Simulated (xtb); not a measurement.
# CHFGaN (SMILES N#[C][GaH][F]) in xtb

Wanted: the energy along one coordinate of CHFGaN.

The results are computed with xtb 6.7.1.

8 further runs of the same task are left out: 3 that didn't finish, 5 set aside as unsound or not needed.

## (1) The system as given

CHFGaN: 5 atoms, total charge 0, spin state singlet. As SMILES, `N#[C][GaH][F]`. The shape is that of a PBE0-D4/def2-TZVP optimisation.

Bond lengths: N1–C2 1.152 Å, C2–Ga3 1.931 Å, Ga3–F4 1.741 Å, Ga3–H5 1.539 Å. Angles: N1–C2–Ga3 177.5°, C2–Ga3–F4 112.3°, C2–Ga3–H5 127.5°, F4–Ga3–H5 120.2°.

## (2) The job

Input file xcontrol:

```
$md
   temp=700
   time=0.3
   step=1
   dump=12
   hmass=1
   shake=0
$opt
   hessian=old
   maxcycle=30
$scc
   maxiterations=50
$constrain
   force constant=0.5
   angle: 2, 3, 8, auto
$scan
   1: 67.3, 157.3, 10
$end
```

Input file geom.xyz:

```xyz
5

N      1.214000    -1.657200     1.266000
C      0.641000    -0.864700     0.656300
Ga    -0.259700     0.519000    -0.345500
F     -1.724700    -0.053500    -1.092600
H      0.179200     1.982700    -0.525600
```

Launch:

```
$ xtb geom.xyz --gfn 2 --alpb ch2cl2 bar1M --opt -I xcontrol > run.log 2> xtb.err
```

Log:

```text
* xtb version 6.7.1
   ID    Z sym.   atoms
    1    7 N      1
    2    6 C      2
    3   31 Ga     3
    4    9 F      4
    5    1 H      5

           -------------------------------------------------
          |                Calculation Setup                |
           -------------------------------------------------

          program call               : xtb geom.xyz --gfn 2 --alpb ch2cl2 bar1M --opt -I xcontrol
          coordinate file            : geom.xyz
          omp threads                :                     1

########################################################################
[ERROR] Please study the warnings concerning your input carefully
-3- userdata_rdblock: handler could not process input
-2- userdata_scan: Constraint '1' is not defined
-1- userdata_constr: Atomic index is out of bounds for angle constraint
########################################################################

           -------------------------------------------------
          |                 G F N 2 - x T B                 |
           -------------------------------------------------

[... 2 lines left out ...]
        zeta-weighting                 0.500000
[... 53 lines left out ...]
          :  -> wf. convergence          0.1000000E-03 e    :
[... 41 lines left out ...]
         :: total energy             -11.496169946990 Eh    ::
[... 39 lines left out ...]
          :   grad. convergence          0.1000000E-02 Eh/α :
[... 43 lines left out ...]
 * total energy  :   -11.4969953 Eh     change       -0.8253322E-03 Eh
[... 33 lines left out ...]
 * total energy  :   -11.4972112 Eh     change        0.2690559E-04 Eh
[... 37 lines left out ...]
 * total energy  :   -11.4972477 Eh     change       -0.2610883E-05 Eh
[... 21 lines left out ...]
   *** GEOMETRY OPTIMIZATION CONVERGED AFTER 7 ITERATIONS ***
[... 18 lines left out ...]
 final structure:
[... 45 lines left out ...]
          :  -> SCF convergence          0.1000000E-05 Eh   :
[... 11 lines left out ...]
   *** convergence criteria satisfied after 3 iterations ***
[... 98 lines left out ...]
molecular dipole:
[... 14 lines left out ...]
   center of mass at/Å    :       -0.2422928       0.0360149      -0.1826951
  moments of inertia/u·Å² :        0.3377680E+02   0.1806293E+03   0.2144061E+03
rotational constants/cm⁻¹ :        0.4990891E+00   0.9332721E-01   0.7862478E-01

 * 3 selected distances

     #   Z          #   Z                                           value/Å
     1   7          2   6                                         1.1464728 (min)
     3  31          4   9                                         1.7403481 (max)
     3  31          5   1                                         1.5363326

 * 3 distinct bonds (by element types)

   Z      Z             #   av. dist./Å        max./Å        min./Å
   6 C    7 N           1     1.1464728     1.1464728     1.1464728
   1 H   31 Ga          1     1.5363326     1.5363326     1.5363326
   9 F   31 Ga          1     1.7403481     1.7403481     1.7403481

optimized geometry written to: xtbopt.xyz

           -------------------------------------------------
          | TOTAL ENERGY              -11.497249396564 Eh   |
          | GRADIENT NORM               0.000150695723 Eh/α |
          | HOMO-LUMO GAP               4.192857393423 eV   |
           -------------------------------------------------

------------------------------------------------------------------------
------------------------------------------------------------------------
 total:
 * wall-time:     0 d,  0 h,  0 min,  0.019 sec
 *  cpu-time:     0 d,  0 h,  0 min,  0.019 sec
 * ratio c/w:     1.000 speedup
 SCF:
 * wall-time:     0 d,  0 h,  0 min,  0.002 sec
 *  cpu-time:     0 d,  0 h,  0 min,  0.002 sec
 * ratio c/w:     0.999 speedup
 ANC optimizer:
 * wall-time:     0 d,  0 h,  0 min,  0.011 sec
 *  cpu-time:     0 d,  0 h,  0 min,  0.011 sec
 * ratio c/w:     1.000 speedup
```

Standard error:

```text
normal termination of xtb
```

It took 0.03 s on 1 thread of Arm Neoverse V2, shared host.

## (3) What went wrong


What is wrong: an atom count or index doesn't match the structure. 
